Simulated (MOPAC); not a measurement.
## MgSnP₂: one setting at a time in MOPAC

Simulated with MOPAC 23.2.5. This is a test of settings. The cell was built from a prototype and was relaxed with r2SCAN in plane waves (unnamed code). It may be hypothetical. All runs are without spin polarisation.

Space group R3m (No. 160), trigonal; a = 4.138 Å, c = 20.330 Å in the conventional setting, 25.12 Å³ an atom. Mg has 4 P at 2.47–2.64 Å; Sn has 4 P at 2.43–2.62 Å; P has 1 Sn at 2.43 Å and 3 Mg at 2.47 Å; P has 3 Sn at 2.62 Å and 1 Mg at 2.64 Å.

The base run uses PM7 on a cluster of 108 atoms.

```
PM7 1SCF GRADIENTS AUX(PRECISION=6) THREADS=1
crystal as a cluster of 3x3x1 conventional cells

Mg 4.137740 1 2.388926 1 -6.615631 1
Sn 2.068870 1 1.194463 1 -3.555965 1
P 2.068870 1 1.194463 1 -5.982117 1
P 2.068870 1 1.194463 1 -16.035813 1
Mg 2.068870 1 5.972314 1 -6.615631 1
Sn 0.000000 1 4.777851 1 -3.555965 1
P 0.000000 1 4.777851 1 -5.982117 1
P 0.000000 1 4.777851 1 -16.035813 1
Mg 2.068870 1 3.583388 1 -20.169116 1
Sn 0.000000 1 2.388926 1 -17.109450 1
P 0.000000 1 2.388926 1 -19.535602 1
P 0.000000 1 2.388926 1 -9.259071 1
Mg 2.068870 1 1.194463 1 -13.392374 1
Sn 0.000000 1 0.000000 1 -10.332708 1
P 0.000000 1 0.000000 1 -12.758859 1
P 0.000000 1 0.000000 1 -2.482328 1
Mg -0.000000 1 9.555702 1 -6.615631 1
Sn -2.068870 1 8.361239 1 -3.555965 1
P -2.068870 1 8.361239 1 -5.982117 1
P -2.068870 1 8.361239 1 -16.035813 1
Mg -0.000000 1 7.166777 1 -20.169116 1
Sn -2.068870 1 5.972314 1 -17.109450 1
[... 72 lines left out ...]
P 6.206611 1 5.972314 1 -19.535602 1
P 6.206611 1 5.972314 1 -9.259071 1
Mg 8.275481 1 4.777851 1 -13.392374 1
Sn 6.206611 1 3.583388 1 -10.332708 1
P 6.206611 1 3.583388 1 -12.758859 1
P 6.206611 1 3.583388 1 -2.482328 1
Mg -6.206611 1 10.750165 1 -20.169116 1
Sn 4.137740 1 9.555702 1 -17.109450 1
P 4.137740 1 9.555702 1 -19.535602 1
P 4.137740 1 9.555702 1 -9.259071 1
Mg 6.206611 1 8.361239 1 -13.392374 1
Sn 4.137740 1 7.166777 1 -10.332708 1
P 4.137740 1 7.166777 1 -12.758859 1
P 4.137740 1 7.166777 1 -2.482328 1
Tv -6.206611 1 10.750165 1 0.000000 1
Tv 12.413221 1 0.000000 1 0.000000 1
Tv 0.000000 1 0.000000 1 -20.330228 1
```

Command: `mopac run.mop`. It took 13 s on 1 thread of Arm Neoverse V1, with other jobs on the host, peak memory 0.12 GiB.

It converged with a gap of 6.01 eV. MOPAC's gap is a Hartree-Fock orbital gap, usually far wider than a measured one, and its energy is the heat of formation.

Each further run moved one setting: method (Hamiltonian); CUTOFP (reach of the lattice sums in Å); CHARGE (charge of the cell); cluster (size of the cluster in conventional cells). Changes are from the base run, which isn't itself converged in every setting; energies of another Hamiltonian, functional, basis or charge aren't compared.

```json
{"setting": "method = PM6-ORG", "how it ended": "refused", "gap change (eV)": "–", "energy change (meV/atom)": "–", "time (s)": "0.04"}
{"setting": "method = PM3", "how it ended": "converged", "gap change (eV)": "-2.50", "energy change (meV/atom)": "–", "time (s)": "51"}
{"setting": "method = RM1", "how it ended": "refused", "gap change (eV)": "–", "energy change (meV/atom)": "–", "time (s)": "0.05"}
{"setting": "CUTOFP = 10", "how it ended": "converged", "gap change (eV)": "0.35", "energy change (meV/atom)": "-85.2", "time (s)": "7.3"}
{"setting": "CHARGE = 2 (poor on purpose)", "how it ended": "refused", "gap change (eV)": "–", "energy change (meV/atom)": "–", "time (s)": "0.04"}
{"setting": "cluster = 1x1x1 (poor on purpose)", "how it ended": "refused", "gap change (eV)": "–", "energy change (meV/atom)": "–", "time (s)": "0.04"}
```

With method = PM6-ORG nothing was computed: the Hamiltonian has no parameters for an element here. With method = RM1 nothing was computed: the Hamiltonian has no parameters for an element here. With CHARGE = 2 nothing was computed: the program refuses a charged unit cell. With cluster = 1x1x1 nothing was computed: the program stopped at its input check.

The end of the log, shortened, for method = PM6-ORG:

```
    T2 =    12.4132210      0.0000000      0.0000000
    T3 =     0.0000000      0.0000000    -20.3302280
          CARTESIAN COORDINATES
    NO.       ATOM           X           Y           Z
          DATA ARE NOT AVAILABLE FOR ELEMENT NO. 50
          Parameters for some elements are missing
           Empirical Formula: Mg27 Sn27 P54  =   108 atoms
 *     Error and normal termination messages reported in this calculation     *
 * Parameters for some elements are missing                                   *
 * JOB ENDED NORMALLY                                                         *
 TOTAL JOB TIME:             0.00 SECONDS
 == MOPAC DONE ==
```

No spin-orbit coupling is included; it can move band edges with weight on the heavy atoms by tenths of an eV.
